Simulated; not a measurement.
# LiPb: properties of a relaxed candidate, part 3 of 3

Aim: for this structure of LiPb, compute bands, density of states and charges, tighten the relaxation, test it by its phonons and repeat the electronic structure at other levels of theory.

DFT PBE, scalar-relativistic, plane waves, PAW. Earlier steps stand in the parts before.

## 6. Level of theory: PBEsol

input.yaml reads:

```yaml
crystal:
  lattice:
    - [3.4489765147, 3.0e-09, 0.0]
    - [-1.7244882599, 2.9869012773, 0.0]
    - [0.0, 0.0, 4.6702592933]
  atoms:
    - { symbol: Li, position: [0.0, 0.0, 0.0] }
    - { symbol: Pb, position: [0.3333333333, 0.6666666667, 0.5] }
basis:
  ecutwfc: 420
kpoints:
  mp_grid: { grid: [18, 18, 12] }
  band_path:
    path:
      - [[0.0, 0.0, 0.0], [0.5, 0.0, 0.0], [0.33333333, 0.33333333, 0.0], [0.0, 0.0, 0.0], [0.0, 0.0, 0.5], [0.5, 0.0, 0.5], [0.33333333, 0.33333333, 0.5], [0.0, 0.0, 0.5]]
      - [[0.5, 0.0, 0.5], [0.5, 0.0, 0.0]]
      - [[0.33333333, 0.33333333, 0.5], [0.33333333, 0.33333333, 0.0]]
    npoints: 14
hamiltonian:
  xc: pbesol
scf:
  occupations: { method: gaussian, width: 0.1 }
  n_extra_bands: 6
output:
  forces: true
  stress: true
  eigenvalues: true
  populations: true
  dos: { projected: true, de: 0.02, nscf_kmesh: { grid: [22, 22, 15] } }
  bader: true
  write_density: true
  write_potential: true
  elf: true
  volumetric_format: npy
```

On the command line:

```console
$ dft run input.yaml --threads 1 --pin off --max-ram 2048MiB --backend cpu --events-out ev --progress --plain --runs-dir out
```

The program printed:

```text
Warning: RAYON_NUM_THREADS=1 ignored (pool sized by the plan → 1); use --threads N
scf.n_extra_bands = 6 over 9 filled bands (N_el = 17.0): the run solves 15 bands
Engine: dft, aarch64-unknown-linux-gnu
Pseudopotentials: kind: paw
Pseudopotential: Li, paw, valence charge 3, recommended cutoff 420 eV (normal), Li.paw
Pseudopotential: Pb, paw, valence charge 14, recommended cutoff 420 eV (normal), Pb.paw
Functional definition: PBEsol
  exchange = pbesol_x
  correlation = pbesol_c
Crystal: 2 atoms, lattice volume = 48.112 Å³
Basis set: ecut = 420 eV, 939 PW (Γ), exchange–correlation on 48×48×64 points (8 copies of the dense FFT grid, shifted against one another)
Bands: 15, of which v1, the nominal top of the filled ones, is band 9 counted from 1 (8 counted from 0)
Symmetry: 12 space group operations
Space group: P-6m2 (ITA 187), of the structure as read, at distance tolerance 3.6e-5 Å
k-points: 259 of 3888 (time reversal used)
Non-local potential: Li, projectors of the file, l = 0: 3, l = 1: 2, l = 2: 1
Non-local potential: Pb, projectors of the file, l = 0: 2, l = 1: 2, l = 2: 2, l = 3: 2
PAW form: soft (Blöchl's): semilocal exchange-correlation on the pseudo side does not see the compensation charge
PAW frozen core: Pb, regenerated for the run's functional, and the local potential with it (the file was generated under x = pbe(κ = 0.804, μ = 0.2195149727645171), c = pbe(β = 0.06672455060314922))
PAW one-centre angular grid: Li, 110 points (default); XC on 64 Gauss nodes
PAW one-centre angular grid: Pb, 590 points (default); XC on 64 Gauss nodes
Initial density: superposition of atomic densities (neutral atoms: chi_scale 0, normalization atom), corrected by the library's trained network
Initial wavefunctions: pseudopotential atomic-orbital guess
Functional: x = pbesol(κ = 0.804, μ = 0.12345679012345678), c = pbesol(β = 0.046)
SCF iter   1: F=—  HF=-11958.397244 eV  |F-HF|=—  |Δ(HF+E_count)|=         —  Δρ=2.31e-3  dr2=2.02e-3  ethr=1.77e-3  ⟨swp⟩=5.9  Hψ=21996  notcnv=0  defer=4
preconditioner: auto → none  [metal: Δε(μ)=0.023 eV  Ē_g=19.034 eV  σ=0.100 eV  W_gap=0.13  n_scr=8 (ndim 8)  ℏωp=20.7 eV  f_vac=0.000  D(μ)=0.59/eV (n_scr^D=2)  sad-step TF]
SCF iter   2: F=—  HF=-11958.395826 eV  |F-HF|=—  |Δ(HF+E_count)|=   1.42e-3  Δρ=1.31e-3  dr2=1.00e-3  ethr=1.19e-5  ⟨swp⟩=2.0  Hψ=7258  notcnv=0  defer=4
SCF iter   3: F=—  HF=-11958.395766 eV  |F-HF|=—  |Δ(HF+E_count)|=   6.05e-5  Δρ=6.82e-4  dr2=4.85e-4  ethr=5.89e-6  ⟨swp⟩=2.0  Hψ=5671  notcnv=0  defer=4
SCF iter   4: F=—  HF=-11958.395555 eV  |F-HF|=—  |Δ(HF+E_count)|=   2.10e-4  Δρ=1.45e-4  dr2=1.64e-5  ethr=2.85e-6  ⟨swp⟩=2.3  Hψ=5202  notcnv=0  defer=4
SCF iter   5: F=—  HF=-11958.395551 eV  |F-HF|=—  |Δ(HF+E_count)|=   4.77e-6  Δρ=3.90e-5  dr2=1.56e-6  ethr=9.67e-8  ⟨swp⟩=2.1  Hψ=5315  notcnv=0  defer=4
SCF iter   6: F=—  HF=-11958.395550 eV  |F-HF|=—  |Δ(HF+E_count)|=   6.79e-7  Δρ=9.32e-6  dr2=1.05e-7  ethr=9.19e-9  ⟨swp⟩=2.1  Hψ=5303  notcnv=0  defer=4
SCF iter   7: F=-11958.395550 eV  HF=-11958.395550 eV  |F-HF|=1.65e-8  |Δ(HF+E_count)|=   3.33e-8  Δρ=3.87e-6  dr2=1.62e-8  ethr=5.88e-10  ⟨swp⟩=11.6  Hψ=23383  notcnv=0
SCF 1 converged in 7 iterations: F = -11958.395550 eV  dr2 = 1.62e-8
NSCF: frozen V_eff on 129 k-points
NSCF: frozen V_eff on 416 k-points
SCF converged after 7 iterations
Free energy (F): -11958.395550 eV
Harris-Foulkes:  -11958.395550 eV  (|F-HF|=1.65e-8)
Internal energy: -11958.392622 eV  (E = F + TS)
E sigma→0 (E₀):  -11958.394086 eV
Entropy (-TS):   -0.002928 eV (-1.464 meV/atom)
Fermi energy:    7.122314 eV
--- Per-component energies (eV) ---
  E_band       = -158.592033
  E_kinetic    = 311.379488
  E_local      = -1365.663113  (includes V_loc(G=0)·N_el)
  E_nonlocal   = 318.318924
  E_hartree    = 536.302271
  E_xc         = -229.018932
  E_vxc        = -145.843222  (∫ρ·V_xc dr)
  E_paw        = -10276.568076  (= ΣΔE_a)
  E_vpaw       = -349.393747  (= ΣTr[D̂ρ^β])
  E_aug_tail   = 0.000056  (compensation charges beyond the density's cutoff)
  E_ewald      = -1253.205357
  E_core_change = 0.062117  (= ΣΔE_core)
  E_smearing   = -0.002928  (= −TS)
  E_closure    = -0.000000  (closes the sum)
  Σ components = -11958.395550   (vs F -11958.395550, Δ=0.00e0)
--- Forces (eV/Å), atoms counted from 1 ---
  atom   1  Li     0.00000000     0.00000000     0.00000000
  atom   2  Pb    -0.00000000     0.00000000     0.00000000
  max |Σ_I F_I| component: 6.94e-18 eV/Å
--- Stress (GPa, compression-positive) ---
       -1.872438       0.000000       0.000000
        0.000000      -1.872438       0.000000
        0.000000       0.000000      -1.010799
  P = ⅓ Tr σ = -1.5852 GPa (-15.852 kbar)
--- Band table (eV; the first three rows and the last of 259) ---
  k-point 0: bands = ["-38.8078", "-9.6183", "-9.6183", "-9.6115", "-9.4108", "-9.4108", "-3.3231", "5.4951", "8.6367", "13.7433", "13.7433", "17.0426", "17.0426", "17.3695", "17.7582"]
  k-point 1: bands = ["-38.8078", "-9.6182", "-9.6182", "-9.6105", "-9.4111", "-9.4111", "-3.3085", "5.2412", "9.0058", "13.7790", "13.7790", "17.0470", "17.0470", "17.3267", "17.7826"]
  k-point 2: bands = ["-38.8078", "-9.6181", "-9.6181", "-9.6078", "-9.4116", "-9.4116", "-3.2679", "4.7070", "9.8875", "13.8814", "13.8814", "17.0543", "17.0543", "17.2065", "17.8618"]
  k-point 258: bands = ["-38.8044", "-9.5247", "-9.5247", "-9.5011", "-9.4932", "-9.3929", "0.5296", "5.4771", "5.9868", "6.6375", "9.2219", "11.4506", "18.0446", "18.3898", "21.0337"]
--- Löwdin populations: 2 sites ---
  site symbol       q [e]
     0     Li      2.3790
     1     Pb     14.5255
  spilling = 0.005618 (of n_electrons = 17.000000)
--- Bader charges: 2 sites ---
  site symbol  charge [e]  shift [e]
     0     Li      0.8415     0.0007
     1     Pb     -0.8415     0.0007
  estimated error of the sums over rays = 7.7e-5 e
```

Wall time 57 s (1 thread of Arm Neoverse V1, shared host); peak memory 0.47 GiB.

Site by site:

| atom | Löwdin electrons | Bader charge (e) | Bader volume (Å³) |
| --- | --- | --- | --- |
| Li1 | 2.38 | +0.84 | 4.6 |
| Pb2 | 14.53 | -0.84 | 43.5 |

From bands.tsv, the levels nearest the Fermi level at the path's corners, in eV from the Fermi level:

| point | band 7 | band 8 | band 9 | band 10 | band 11 | band 12 |
| --- | --- | --- | --- | --- | --- | --- |
| Γ | -10.45 | -1.63 | 1.51 | 6.62 | 6.62 | 9.92 |
| M | -7.43 | -3.44 | 1.74 | 3.19 | 3.43 | 4.95 |
| K | -6.92 | -1.89 | -1.70 | 2.64 | 4.70 | 5.14 |
| Γ | -10.45 | -1.63 | 1.51 | 6.62 | 6.62 | 9.92 |
| A | -10.21 | -3.80 | 7.29 | 7.29 | 7.60 | 8.18 |
| L | -7.11 | -3.14 | -1.21 | 2.22 | 3.95 | 7.34 |
| H | -6.59 | -1.65 | -1.14 | -0.48 | 2.10 | 4.33 |
| A | -10.21 | -3.80 | 7.29 | 7.29 | 7.60 | 8.18 |
| L | -7.11 | -3.14 | -1.21 | 2.22 | 3.95 | 7.34 |
| M | -7.43 | -3.44 | 1.74 | 3.19 | 3.43 | 4.95 |
| H | -6.59 | -1.65 | -1.14 | -0.48 | 2.10 | 4.33 |
| K | -6.92 | -1.89 | -1.70 | 2.64 | 4.70 | 5.14 |

Counts of states by energy window (eV from the Fermi level), total and by projection:

```csv
from,to,total,Li 2s,Pb 6s,Pb 6p
-8,-7,0.79,0.02,0.70,0.06
-7,-6,0.12,0.00,0.12,0.00
-6,-5,0.00,0.00,0.00,0.00
-5,-4,0.00,0.00,0.00,0.00
-4,-3,0.25,0.04,0.00,0.20
-3,-2,0.92,0.08,0.04,0.77
-2,-1,0.94,0.07,0.06,0.77
-1,0,0.88,0.04,0.06,0.74
0,1,0.69,0.02,0.05,0.58
1,2,0.66,0.04,0.05,0.51
2,3,0.89,0.21,0.05,0.42
3,4,1.29,0.27,0.03,0.53
4,5,0.94,0.20,0.01,0.35
5,6,1.09,0.18,0.01,0.25
```

A further 13 or so states lie below the table's range.

Density in a lattice plane of the grid's cell (edges 3.45 and 4.67 Å, at 0.667 of the third edge), which holds Pb.

Ten even steps from ' ' (0.04 e/Å³) to '@' (10.37 e/Å³):
```
                                    
                                    
                                    
                                    
                                    
                                    
        ..::::::..                  
      ..--======--..                
    ..::==##%%##==::..              
    ..--++%%@@%%++--..              
    ..::==##%%##==::..              
      ..--======--..                
        ..::::::..                  
                                    
                                    
                                    
                                    
                                    
                                    
                                    
```
Columns run along the first of these edges and rows up along the second, over one cell in 18 and 20 even steps from the bottom left corner. Atoms in the plane (fractional): Pb at (0.33, 0.50).

ELF in the same plane.

Ten even steps from ' ' (0.00) to '@' (0.51):
```
::==**####%%%%%%####**==::..      ..
==**##%%@@@@@@@@@@%%##**==::......::
**##%%@@@@@@@@@@@@@@%%##**==--::--==
##%%@@@@@@@@@@@@@@@@@@%%##**======**
##%%%%%%%%%%##%%%%%%%%%%##**++++++**
##########################**++++++**
##########**++**##########**++==++**
**####**==::..::==**####****++==++**
**####==..      ..==####**++======++
**####--          --####**++======++
**####==..      ..==####**++======++
**####**==::..::==**####****++==++**
##########**++**##########**++==++**
##########################**++++++**
##%%%%%%%%%%##%%%%%%%%%%##**++++++**
##%%@@@@@@@@@@@@@@@@@@%%##**======**
**##%%@@@@@@@@@@@@@@%%##**==--::--==
==**##%%@@@@@@@@@@%%##**==::......::
::==**####%%%%%%####**==::..      ..
..--++**##########**++--::          
```
Columns run along the first of these edges and rows up along the second, over one cell in 18 and 20 even steps from the bottom left corner. Atoms in the plane (fractional): Pb at (0.33, 0.50).

Both are smooth fields of the valence electrons: close to the nuclei they are not physical.

The highest ELF values outside the cores: 0.52 beside Pb, off the lines to its neighbours, 1.6 Å from Pb.

## 7. Changed: symmetry.detect false, preconditioner local_kerker

input.yaml reads:

```yaml
crystal:
  lattice:
    - [3.4489765147, 3.0e-09, 0.0]
    - [-1.7244882599, 2.9869012773, 0.0]
    - [0.0, 0.0, 4.6702592933]
  atoms:
    - { symbol: Li, position: [0.0, 0.0, 0.0] }
    - { symbol: Pb, position: [0.3333333333, 0.6666666667, 0.5] }
  symmetry: { detect: false }
basis:
  ecutwfc: 420
kpoints:
  mp_grid: { grid: [18, 18, 12] }
hamiltonian:
  xc: pbesol
scf:
  occupations: { method: gaussian, width: 0.1 }
  mixing: { preconditioner: local_kerker }
output:
  forces: true
  eigenvalues: true
  stress: true
```

On the command line:

```console
$ dft run input.yaml --threads 1 --pin off --max-ram 2048MiB --backend cpu --events-out ev --progress --plain --runs-dir out
```

The program printed, cut to the lines that bear on the results:

```text
Warning: RAYON_NUM_THREADS=1 ignored (pool sized by the plan → 1); use --threads N
[...]
[... 4 set-up lines as earlier in the session ...]
[...]
Crystal: 2 atoms, lattice volume = 48.112 Å³
[...]
  atom   1  Li    -0.00000000     0.00000000    -0.00000003
  atom   2  Pb    -0.00000001    -0.00000000    -0.00000007
[...]
--- Stress (GPa, compression-positive) ---
       -1.872660       0.000000       0.000000
        0.000000      -1.872660      -0.000000
        0.000000      -0.000000      -1.010703
  P = ⅓ Tr σ = -1.5853 GPa (-15.853 kbar)
--- Band table (eV; the first three rows and the last of 1948) ---
  k-point 0: bands = ["-38.8075", "-9.6187", "-9.6187", "-9.6119", "-9.4113", "-9.4113", "-3.3232", "5.4950", "8.6368", "13.7432", "13.7432", "17.0427", "17.0427"]
[...]
```

Run time: 1.7 min. Hardware: 1 thread of Arm Neoverse V1, shared host; peak memory 1.5 GiB.

| run | ending | energy change | pressure (GPa) | gap (eV) | force (eV/Å) | cycles | time |
| --- | --- | --- | --- | --- | --- | --- | --- |
| step 6 | converged | 0 | -1.6 | 0.00 | 0.00 | 7 | 57 s |
| variant | converged | 0.0 meV/atom | -1.6 | 0.00 | 0.00 | 6 | 1.7 min |

The changed use of symmetry and mixing doesn't alter the result here (within 0.5 meV/atom).

## 8. The levels side by side

| level | gap (eV) | pressure (GPa) | CPU time | against the first |
| --- | --- | --- | --- | --- |
| PBE | 0.00 | 0.0 | 55 s | × 1 |
| r2SCAN | 0.00 | -0.7 | 1.9 min | × 2.1 |
| PBEsol | 0.00 | -1.6 | 57 s | × 1 |

All at the geometry relaxed with the first.

## 9. Summary of results

This closing draws on all 3 parts.

| quantity | value |
| --- | --- |
| gap | none (metal) |
| states at the Fermi level | 0.74 per eV per cell |
| Bader charges | Li +0.84, Pb -0.84 e |
| optical modes at Γ | 163 to 324 cm⁻¹ |
| gap (r2SCAN) | none (metal) |
| states at the Fermi level (r2SCAN) | 0.71 per eV per cell |
| Bader charges (r2SCAN) | Li +0.87, Pb -0.87 e |
| gap (PBEsol) | none (metal) |
| states at the Fermi level (PBEsol) | 0.74 per eV per cell |
| Bader charges (PBEsol) | Li +0.84, Pb -0.84 e |

**Reading.** It comes out metallic. Of the projected weight within 0.25 eV of the Fermi level, the largest part is Pb 6p (89 %). Charge transfer between the atoms is strong (Bader charges up to 0.8 e). No zone-centre mode is imaginary. That tests stability at Γ alone. All levels find a metal. At this fixed cell PBEsol gives -1.6 GPa, so it would relax to a smaller volume. r2SCAN cost 2.1 times the CPU time of PBE on a shared host. Spin-orbit coupling is left out, which matters for the bands of Pb. For a metal these values are sensitive to the k mesh.
